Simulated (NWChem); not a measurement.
# bromotrifluoromethane (CBrF3); SMILES FC(F)(F)Br

Program: NWChem. Pople sets run with spherical d functions. The geometry was optimised at PBE0/def2-SVP. Total energies compare along this basis series because the functional is fixed.

```tsv
level	basis functions	energy (Ha)	highest occupied level (eV)	orbital gap (eV)	dipole (D)
B3LYP/STO-3G	38	-2878.7696	-5.25	9.07	1.01
B3LYP/3-21G	58	-2897.5687	[?]	7.91	[?]
B3LYP/6-31G*	88	-2911.4881	-8.65	7.69	0.04
B3LYP/def2-SVP	88	-2911.2377	-8.69	7.93	0.33
B3LYP/def2-SVPD	130	-2911.2659	-8.97	7.51	0.47
B3LYP/def2-TZVP	172	-2911.9644	-8.90	7.70	0.36
B3LYP/aug-cc-pVTZ	243	-2911.9978	-8.93	7.56	0.41
```

**Question.** What belongs in the gaps?

**Answer.** 
- B3LYP/3-21G, highest occupied level (eV): -8.41
- B3LYP/3-21G, dipole (D): 0.21
